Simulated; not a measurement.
# BaSm3O: from a guess to a relaxed structure

Aim: relax a trial structure of BaSm3O and see where it ends.

Computed with an electronic-structure code (DFT PBE, scalar-relativistic, plane waves, PAW; 4f electrons in the core of a trivalent norm-conserving potential, unless a step's input says otherwise).

## Step 1: Starting point

It takes space group Pm-3m (No. 221, cubic). Conventional cell: a = 5.133 Å, b = 5.133 Å, c = 5.133 Å, α = 90.00°, β = 90.00°, γ = 90.00°. Ba (site symmetry m-3m) is surrounded by 6 Sm at 2.57 Å. Sm (site symmetry 4/mmm) has 2 Ba at 2.57 Å and 8 Sm at 3.63 Å and 4 O at 3.63 Å as nearest neighbours. O (site symmetry m-3m) is surrounded by 12 Sm at 3.63 Å.

Structure file:

```cif
data_structure
_symmetry_space_group_name_H-M 'Pm-3m'
_symmetry_Int_Tables_number 221
_cell_length_a 5.1331
_cell_length_b 5.1331
_cell_length_c 5.1331
_cell_angle_alpha 90.000
_cell_angle_beta 90.000
_cell_angle_gamma 90.000
_cell_volume 135.25
loop_
_atom_site_label
_atom_site_type_symbol
_atom_site_symmetry_multiplicity
_atom_site_Wyckoff_symbol
_atom_site_fract_x
_atom_site_fract_y
_atom_site_fract_z
_atom_site_occupancy
Ba1 Ba 1 a 0.00000 0.00000 0.00000 1
Sm1 Sm 3 d 0.50000 0.00000 0.00000 1
O1 O 1 b 0.50000 0.50000 0.50000 1
```

Recipe of the guess: random cell by space group and Wyckoff sites (Pm-3m, No. 221). Its size is a rough estimate.

## Step 2: Probe: one point on a coarse mesh

Contents of input.yaml:

```yaml
crystal:
  lattice:
    - [5.13307798, 0.0, 0.0]
    - [0.0, 5.13307798, 0.0]
    - [0.0, 0.0, 5.13307798]
  atoms:
    - { symbol: Ba, position: [0.0, 0.0, 0.0] }
    - { symbol: Sm, position: [0.5, 0.0, 0.0] }
    - { symbol: Sm, position: [0.0, 0.5, 0.0] }
    - { symbol: Sm, position: [0.0, 0.0, 0.5] }
    - { symbol: O, position: [0.5, 0.5, 0.5] }
basis:
  ecutwfc: 690
kpoints:
  mp_grid: { grid: [4, 4, 4] }
hamiltonian:
  xc: pbe
  pseudopotentials:
    kind: paw
    paw: { Sm: "pseudopotentials/pbe/nc/lanthanide_3plus/Sm.nc.paw" }
scf:
  occupations: { method: gaussian, width: 0.1 }
  lower_state_search: "off"
output:
  forces: true
  stress: true
  eigenvalues: true
```

The run is started by

```
> dft run input.yaml --threads 1 --pin off --max-ram 2560MiB --backend cpu --events-out ev --progress --plain --runs-dir out
```

Output, cut to the lines that bear on the results:

```text
[...]
SCF converged after 14 iterations
Free energy (F): -9776.138901 eV
[...]
E sigma→0 (E₀):  -9776.114666 eV
Entropy (-TS):   -0.048470 eV (-9.694 meV/atom)
Fermi energy:    10.753008 eV
[...]
--- Forces (eV/Å), atoms counted from 1 ---
  atom   1  Ba    -0.00000000     0.00000000     0.00000000
  atom   2  Sm     0.00000000    -0.00000000     0.00000000
  atom   3  Sm     0.00000000     0.00000000     0.00000000
  atom   4  Sm     0.00000000    -0.00000000     0.00000000
  atom   5  O      0.00000000    -0.00000000    -0.00000000
[...]
--- Stress (GPa, compression-positive) ---
       18.298140       0.000000       0.000000
        0.000000      18.298140       0.000000
        0.000000       0.000000      18.298140
  P = ⅓ Tr σ = 18.2981 GPa (182.981 kbar)
--- Band table (eV; the first three rows and the last of 10) ---
[...]
```

Run time: 10 s. Hardware: 1 thread of Arm Neoverse V1, shared host; peak memory 0.42 GiB.

From the probe: pressure 18.3 GPa, largest force 0.00 eV/Å, gap on this mesh none (metal). A guess like this is first relaxed loosely on the coarse mesh.

(Continued in part 2 of 3.)
